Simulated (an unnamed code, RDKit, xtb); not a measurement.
# C4H5Cl2FO: which of the isomers drawn lies lowest?, part 2 of 2

A sample of isomers of C4H5Cl2FO is drawn. Aim: find which of them has the lowest free energy at 298.15 K, then its properties. The sample is small against all isomers, and the most stable one of this formula need not be in it.

xtb, the unnamed code and PySCF; isolated molecules.

### 7 Harmonic analysis of the finalists

The lowest few in one piece go on as finalists. In this search the thermal terms come from GFN2-xTB at its own nearest minimum. The first, c487a:

Contents of start.xyz:

```xyz
13
c487a
C     -0.607036    -1.800369    -0.788796
C     -0.011872    -0.414286    -0.680684
C     -0.920793     0.752128    -0.245143
C     -1.801602     0.527157     0.973977
Cl    -2.697938     2.033175     1.380808
Cl    -0.823412     0.009641     2.395329
F     -2.719151    -0.437223     0.732665
O      1.136638    -0.177773    -0.971147
H     -1.549939    -1.785468    -1.357946
H      0.121429    -2.466268    -1.269318
H     -0.848391    -2.183872     0.215353
H     -0.273766     1.620130    -0.068363
H     -1.598423     0.994361    -1.082960
```

Command:

```console
$ xtb start.xyz --gfn 2 --ohess tight
```

The log of the run, cut to the lines that bear on the results:

```text
* xtb version 6.7.1
[...]
          :  # basis functions                  49          :
[...]
          :  # electrons                        48          :
[...]
          :  Hamiltonian                  GFN2-xTB          :
[...]
          :  net charge                          0          :
          :  unpaired electrons                  0          :
[...]
   *** convergence criteria satisfied after 15 iterations ***
[...]
   *** GEOMETRY OPTIMIZATION CONVERGED AFTER 13 ITERATIONS ***
[...]
   *** convergence criteria satisfied after 3 iterations ***
[...]
         ::                     SUMMARY                     ::
         :::::::::::::::::::::::::::::::::::::::::::::::::::::
         :: total energy             -29.000126199600 Eh    ::
         :: gradient norm              0.000187779912 Eh/a0 ::
         :: HOMO-LUMO gap              4.032697112850 eV    ::
         ::.................................................::
         :: SCC energy               -29.185547786125 Eh    ::
         :: -> isotropic ES            0.044976068803 Eh    ::
         :: -> anisotropic ES         -0.000375378799 Eh    ::
         :: -> anisotropic XC          0.000293869249 Eh    ::
         :: -> dispersion             -0.010646074755 Eh    ::
         :: repulsion energy           0.185421586524 Eh    ::
         :: add. restraining           0.000000000000 Eh    ::
         :: total charge              -0.000000000000 e     ::
         :::::::::::::::::::::::::::::::::::::::::::::::::::::
[...]
        24        2.0000           -0.4266212             -11.6090 (HOMO)
        25                         -0.2784215              -7.5762 (LUMO)
[...]
molecular dipole:
                 x           y           z       tot (Debye)
 q only:       -0.348      -0.258      -0.714
   full:       -0.567      -0.141      -0.371       1.760
molecular quadrupole (traceless):
[...]
          | TOTAL ENERGY              -29.000126199826 Eh   |
          | TOTAL ENTHALPY            -28.906566998044 Eh   |
          | TOTAL FREE ENERGY         -28.951999024569 Eh   |
          | GRADIENT NORM               0.000186839616 Eh/α |
[...]
```

### 8 Zero-point energy and free-energy terms

As xtb prints them, at 298.15 K, with its own treatment of low modes:

```tsv
label	SMILES	spin	lowest mode (cm⁻¹)	zero-point (kcal/mol)	G − E (kcal/mol)
c487a	CC(=O)CC(F)(Cl)Cl	singlet	38	52.3	30.2
c628a	CC(=O)[C@H](F)C(Cl)Cl	singlet	47	52.2	29.9
c294a	FC1(C(Cl)Cl)COC1	singlet	52	53.5	32.1
```

### 9 Last filter: a higher level

Single points at CCSD(T)/def2-SVP + MP2/def2-TZVPP - MP2/def2-SVP on the refined geometries decide the order.

c487a, CCSD(T)/def2-SVP:

Contents of input.yaml:

```yaml
crystal:
  periodic: [false, false, false]
  atoms:
    - {symbol: C, position_ang: [-0.607036, -1.800369, -0.788796]}
    - {symbol: C, position_ang: [-0.011872, -0.414286, -0.680684]}
    - {symbol: C, position_ang: [-0.920793, 0.752128, -0.245143]}
    - {symbol: C, position_ang: [-1.801602, 0.527157, 0.973977]}
    - {symbol: Cl, position_ang: [-2.697938, 2.033175, 1.380808]}
    - {symbol: Cl, position_ang: [-0.823412, 0.009641, 2.395329]}
    - {symbol: F, position_ang: [-2.719151, -0.437223, 0.732665]}
    - {symbol: O, position_ang: [1.136638, -0.177773, -0.971147]}
    - {symbol: H, position_ang: [-1.549939, -1.785468, -1.357946]}
    - {symbol: H, position_ang: [0.121429, -2.466268, -1.269318]}
    - {symbol: H, position_ang: [-0.848391, -2.183872, 0.215353]}
    - {symbol: H, position_ang: [-0.273766, 1.620130, -0.068363]}
    - {symbol: H, position_ang: [-1.598423, 0.994361, -1.082960]}
basis:
  gaussian: {orbitals: def2-SVP}
correlation: {method: ccsd_t, frozen_orbitals: {O: 1, C: 1, H: 0, F: 1, Cl: 5}}
```

Command:

```console
$ dft run input.yaml --threads 4 --pin off --max-ram 7830MiB --events-out events.jsonl --progress --plain --runs-dir runs
```

The log of the run, cut to the lines that bear on the results:

```text
Warning: RAYON_NUM_THREADS=4 ignored (pool sized by the plan → 4); use --threads N
Functional definition: HF
  name "HF"
[...]
1423 factors; integrals over basis functions are off by at most 1.2e-3 eV
[...]
mean field -33935.89100688 eV, -1247.1209919297 hartree, gradient 1.3e-6 eV, S^2 0.000000; 0 other end points of the search recorded, 0 dependent functions left out
16 core orbitals not correlated: weight in the atoms' cores, before any rotation towards them, 1.000 or more for the frozen orbitals, at most 0.000 for the correlated occupied ones
reference -33935.89100688 eV, -1247.1209919297 hartree; 24, 24 occupied and 105, 105 virtual orbitals, 1423 factors
second order -32.16161632 eV of doubles, -0.00000000 eV of singles
cycle   1  -32.76028154 eV  change   -6.0e-1 eV  update   1.3e-1
[...]
cycle   9  -33.75862855 eV  change   -1.7e-5 eV  update   4.1e-5
perturbative correction -1.01436898 eV, -0.0372773725 hartree
Total energy: -33970.66400441 eV, -1248.3988760189 hartree
```

It took 41 s on 4 threads of Arm Neoverse V1, shared host; peak memory 1.2 GiB.

### 10 c487a at MP2/def2-TZVPP

Edit input.yaml of step 9 so:

```diff
@@ -1 +1,4 @@
+basis:
+  gaussian:
+    orbitals: def2-TZVPP
 crystal:
@@ -16,4 +19,4 @@
     - {symbol: H, position_ang: [-1.598423, 0.994361, -1.082960]}
-basis:
-  gaussian: {orbitals: def2-SVP}
-correlation: {method: ccsd_t, frozen_orbitals: {O: 1, C: 1, H: 0, F: 1, Cl: 5}}
+correlation:
+  method: mp2
+  frozen_orbitals: {O: 1, C: 1, H: 0, F: 1, Cl: 5}
```

Command:

```console
$ dft run input.yaml --threads 4 --pin off --max-ram 7830MiB --events-out events.jsonl --progress --plain --runs-dir runs
```

The log of the run:

```text
Warning: RAYON_NUM_THREADS=4 ignored (pool sized by the plan → 4); use --threads N
[... 2 set-up lines as earlier in the session ...]
  exchange = exact_x
  correlation = 0
2081 factors; integrals over basis functions are off by at most 9.6e-4 eV
mean field evaluation 1: about -33948.3570 eV, gradient 5.2e1 eV
mean field evaluation 2: about -33948.7721 eV, gradient 5.2e1 eV
mean field evaluation 4: about -33954.9534 eV, gradient 6.3e0 eV
mean field evaluation 8: about -33955.1193 eV, gradient 6.6e-1 eV
mean field evaluation 16: about -33955.1220 eV, gradient 5.3e-6 eV
mean field -33955.12196139 eV, -1247.8277164729 hartree, gradient 5.3e-6 eV, S^2 0.000000; 0 other end points of the search recorded, 0 dependent functions left out
16 core orbitals not correlated: weight in the atoms' cores, before any rotation towards them, 1.000 or more for the frozen orbitals, at most 0.000 for the correlated occupied ones
reference -33955.12196139 eV, -1247.8277164729 hartree; 24, 24 occupied and 300, 300 virtual orbitals, 2081 factors
second order -41.34441057 eV of doubles, -0.00000000 eV of singles
Total energy: -33996.46637196 eV, -1249.3470955370 hartree
```

Wall time 12 s (4 threads of Arm Neoverse V1, shared host); peak memory 1.3 GiB.

### 11 c628a at CCSD(T)/def2-SVP

Contents of input.yaml:

```yaml
crystal:
  periodic: [false, false, false]
  atoms:
    - symbol: C
      position_ang: [1.220498, -1.469912, -0.708566]
    - symbol: C
      position_ang: [-0.073018, -1.809877, -1.396160]
    - symbol: C
      position_ang: [-1.059032, -0.648139, -1.645280]
    - symbol: C
      position_ang: [-2.413624, -0.956709, -1.014835]
    - symbol: Cl
      position_ang: [-3.654808, 0.227060, -1.526423]
    - symbol: Cl
      position_ang: [-2.275536, -1.025017, 0.777157]
    - symbol: F
      position_ang: [-0.557297, 0.543689, -1.187472]
    - symbol: O
      position_ang: [-0.388197, -2.916825, -1.765125]
    - symbol: H
      position_ang: [1.752988, -0.673821, -1.252785]
    - symbol: H
      position_ang: [0.998988, -1.068643, 0.294052]
    - symbol: H
      position_ang: [1.843515, -2.369843, -0.630601]
    - symbol: H
      position_ang: [-1.209556, -0.574173, -2.737511]
    - symbol: H
      position_ang: [-2.736447, -1.949177, -1.348842]
basis:
  gaussian:
    orbitals: def2-SVP
total_charge: 0
correlation:
  method: ccsd_t
  frozen_orbitals: {O: 1, C: 1, H: 0, F: 1, Cl: 5}
```

Command:

```console
$ dft run input.yaml --threads 4 --pin off --max-ram 7830MiB --events-out events.jsonl --progress --plain --runs-dir runs
```

The log of the run, cut to the lines that bear on the results:

```text
Warning: RAYON_NUM_THREADS=4 ignored (pool sized by the plan → 4); use --threads N
[... 2 set-up lines as earlier in the session ...]
[...]
1422 factors; integrals over basis functions are off by at most 1.4e-3 eV
[...]
mean field -33935.89857678 eV, -1247.1212701184 hartree, gradient 1.9e-6 eV, S^2 0.000000; 0 other end points of the search recorded, 0 dependent functions left out
16 core orbitals not correlated: weight in the atoms' cores, before any rotation towards them, 1.000 or more for the frozen orbitals, at most 0.000 for the correlated occupied ones
reference -33935.89857678 eV, -1247.1212701184 hartree; 24, 24 occupied and 105, 105 virtual orbitals, 1422 factors
second order -31.97555384 eV of doubles, -0.00000000 eV of singles
cycle   1  -32.64068254 eV  change   -6.7e-1 eV  update   1.3e-1
[...]
cycle   9  -33.63110587 eV  change   -4.0e-5 eV  update   3.0e-5
perturbative correction -0.98890905 eV, -0.0363417374 hartree
Total energy: -33970.51859170 eV, -1248.3935322005 hartree
```

Run time: 41 s. Hardware: 4 threads of Arm Neoverse V1, shared host; peak memory 1.2 GiB.

### 12 Putting it together

Energies in kcal/mol from c487a; G adds the thermal terms to the CCSD(T)/def2-SVP + MP2/def2-TZVPP - MP2/def2-SVP energy. The columns left of the relaxed level are at the tight-binding geometries.

```tsv
label	SMILES	spin	GFN2-xTB	HF/STO-3G	r2SCAN-D4/def2-SVP	B3LYP/def2-SVP	HF/def2-SVP	MP2/def2-SVP	CCSD(T)/def2-SVP + MP2/def2-TZVPP - MP2/def2-SVP	G	share at equilibrium	T1
c487a	CC(=O)CC(F)(Cl)Cl	singlet	0.0	0.0	0.0	0.0	0.0	0.0	0.0	0.0	91.3 %	0.012
c628a	CC(=O)[C@H](F)C(Cl)Cl	singlet	4.7	6.8	4.4	3.3	-0.2	4.1	1.7	1.4	8.7 %	0.012
c294a	FC1(C(Cl)Cl)COC1	singlet	11.9	3.5	30.2	29.8	28.5	32.2	26.0	27.8	< 0.1 %	0.010
```

Lowest found: c487a, `CC(=O)CC(F)(Cl)Cl`, a singlet. Bond lengths: C1–C2 1.512 Å, C2–C3 1.542 Å, C3–C4 1.521 Å, C4–Cl5 1.799 Å, C4–Cl6 1.801 Å, C4–F7 1.353 Å, C2–O8 1.208 Å, C1–H9 1.101 Å, C1–H10 1.098 Å, C1–H11 1.102 Å, C3–H12 1.097 Å, C3–H13 1.104 Å. Some angles: C1–C2–C3 118.8°, C1–C2–O8 122.4°, C3–C2–O8 118.7°, C2–C3–C4 117.1°, C3–C4–Cl5 110.2°, C3–C4–Cl6 111.1°, C3–C4–F7 110.8°, Cl5–C4–Cl6 109.4°, Cl5–C4–F7 107.4°, Cl6–C4–F7 107.7°.

```xyz
13

C    -0.6070   -1.8004   -0.7888
C    -0.0119   -0.4143   -0.6807
C    -0.9208    0.7521   -0.2451
C    -1.8016    0.5272    0.9740
Cl   -2.6979    2.0332    1.3808
Cl   -0.8234    0.0096    2.3953
F    -2.7192   -0.4372    0.7327
O     1.1366   -0.1778   -0.9711
H    -1.5499   -1.7855   -1.3579
H     0.1214   -2.4663   -1.2693
H    -0.8484   -2.1839    0.2154
H    -0.2738    1.6201   -0.0684
H    -1.5984    0.9944   -1.0830
```

### 13 Summary of results

The summary covers parts 1 to 2.

```
                                 quantity                                                                    value
                   lowest structure found                                               CC(=O)CC(F)(Cl)Cl, singlet
                            next finalist                 CC(=O)[C@H](F)C(Cl)Cl, singlet, 1.4 kcal/mol higher in G
share at equilibrium, among the finalists                                                                   91.3 %
                                   funnel  10 starts, 10 minima at GFN2-xTB, 8 screening runs, 3 relaxed, 3 ranked
```

What this shows: `CC(=O)CC(F)(Cl)Cl` comes out lowest. Its margin of 1.4 kcal/mol is inside the likely error of CCSD(T)/def2-SVP + MP2/def2-TZVPP - MP2/def2-SVP with harmonic terms (about 1.5 kcal/mol), so the order of the first two is not settled. GFN2-xTB, HF/STO-3G, r2SCAN-D4/def2-SVP, B3LYP/def2-SVP and MP2/def2-SVP already put its bonding pattern lowest among the structures in one piece; HF/def2-SVP favours the singlet CC(=O)[C@H](F)C(Cl)Cl. 4 minima inside the window were never screened. Lowest found is not proven lowest: the search is finite, and each finalist counts with one conformer. Only 4 drawn patterns were tried, so whole families of isomers are missing, and the result ranks this sample alone.
